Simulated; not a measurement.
# MnTeIr3: one candidate structure

Where does MnTeIr3 go from the start given, cubic perovskite type (Pm-3m, No. 221)?

Computed with an electronic-structure code (DFT PBE, scalar-relativistic, plane waves, PAW, unless a step's input says otherwise).

## Step 1: The system as given

It takes space group Pm-3m (No. 221, cubic). Conventional cell: a = 4.339 Å, b = 4.339 Å, c = 4.339 Å, α = 90.00°, β = 90.00°, γ = 90.00°. Mn (site symmetry m-3m) has 6 Ir at 2.17 Å in its first shell of neighbours. Around Te (site symmetry m-3m) lie 12 Ir at 3.07 Å. Ir (site symmetry 4/mmm) is surrounded by 2 Mn at 2.17 Å and 4 Te at 3.07 Å and 8 Ir at 3.07 Å.

Structure file:

```
Mn Te Ir
1.0
     4.33875    0.00000    0.00000
     0.00000    4.33875    0.00000
     0.00000    0.00000    4.33875
Mn Te Ir
1 1 3
Direct
  0.50000 0.50000 0.50000
  0.00000 0.00000 0.00000
  0.00000 0.50000 0.50000
  0.50000 0.00000 0.50000
  0.50000 0.50000 0.00000
```

## Step 2: Quick check of gap, pressure and forces

File input.yaml:

```yaml
crystal:
  lattice:
    - [4.3387495823, 0.0, 0.0]
    - [0.0, 4.3387495823, 0.0]
    - [0.0, 0.0, 4.3387495823]
  atoms:
    - { symbol: Mn, position: [0.5, 0.5, 0.5], spin: 4.0 }
    - { symbol: Te, position: [0.0, 0.0, 0.0] }
    - { symbol: Ir, position: [0.0, 0.5, 0.5] }
    - { symbol: Ir, position: [0.5, 0.0, 0.5] }
    - { symbol: Ir, position: [0.5, 0.5, 0.0] }
basis:
  ecutwfc: 420
kpoints:
  mp_grid: { grid: [4, 4, 4] }
hamiltonian:
  xc: pbe
scf:
  occupations: { method: gaussian, width: 0.1 }
  lower_state_search: "off"
output:
  forces: true
  stress: true
  eigenvalues: true
  populations: true
magnetization:
  spin_polarized: true
```

Command:

```
> dft run input.yaml --threads 1 --pin off --max-ram 2560MiB --backend cpu --events-out ev --progress --plain --runs-dir out
```

The log of the run, shortened:

```text
Warning: RAYON_NUM_THREADS=1 ignored (pool sized by the plan → 1); use --threads N
[...]
Pseudopotentials: kind: paw
Pseudopotential: Mn, paw, valence charge 15, recommended cutoff 420 eV (normal), Mn.paw
Pseudopotential: Te, paw, valence charge 16, recommended cutoff 420 eV (normal), Te.paw
Pseudopotential: Ir, paw, valence charge 17, recommended cutoff 420 eV (normal), Ir.paw
Functional definition: PBE
[...]
Crystal: 5 atoms, lattice volume = 81.676 Å³
Basis set: ecut = 420 eV, 1575 PW (Γ), exchange–correlation on 60×60×60 points (8 copies of the dense FFT grid, shifted against one another)
Bands: 52, of which v1, the nominal top of the filled ones, is band 41 counted from 1 (40 counted from 0)
Symmetry: 48 space group operations
Space group: Pm-3m (ITA 221), of the structure as read, at distance tolerance 4.3e-5 Å
[...]
WARN: the starting moments were not kept: the SCF closed with an absolute magnetisation of 6.7e-6 μB, where they sum to 4 μB in size (1 site). That is at most 0.1 of that sum. Measured as dr2_m measures the in/out step, that magnetisation stands 1.5e-11 eV from none, at or under the [...]
E sigma→0 (E₀):  -46677.678829 eV
Entropy (-TS):   -0.021841 eV (-4.368 meV/atom)
Fermi energy:    20.008560 eV
[...]
--- Forces (eV/Å), atoms counted from 1 ---
  atom   1  Mn     0.00000000     0.00000000     0.00000000
  atom   2  Te    -0.00000000    -0.00000000    -0.00000000
  atom   3  Ir     0.00000000    -0.00000000     0.00000000
  atom   4  Ir     0.00000000    -0.00000000     0.00000000
  atom   5  Ir     0.00000000     0.00000000     0.00000000
[...]
--- Stress (GPa, compression-positive) ---
       27.503921       0.000000       0.000000
       -0.000000      27.503921       0.000000
        0.000000       0.000000      27.503921
  P = ⅓ Tr σ = 27.5039 GPa (275.039 kbar)
--- Band table (eV; the first three rows and the last of 20) ---
[...]
--- Löwdin populations: 5 sites ---
  site symbol       q [e]    m [muB]
     0     Mn     15.0659    -0.0000
     1     Te     15.7585    -0.0000
     2     Ir     16.8471     0.0000
     3     Ir     16.8471     0.0000
     4     Ir     16.8471     0.0000
  spilling = 0.007736 (of n_electrons = 82.000000)
```

Run time: 9.4 s. Hardware: 1 thread of Arm Neoverse V2, shared host; peak memory 0.4 GiB.

Site by site:

```csv
atom,Löwdin electrons
Mn1,15.07
Te2,15.76
Ir3,16.85
Ir4,16.85
Ir5,16.85
```

The Löwdin counts miss 0.63 of the 82 electrons, which the atomic orbitals do not span, so they are no charges.

The probe gives pressure 27.5 GPa, largest force 0.00 eV/Å, gap on this mesh none (metal). With stress or forces this large, a rough relaxation on a coarse mesh goes ahead of the careful one.

(Part 1 of 4 ends here.)
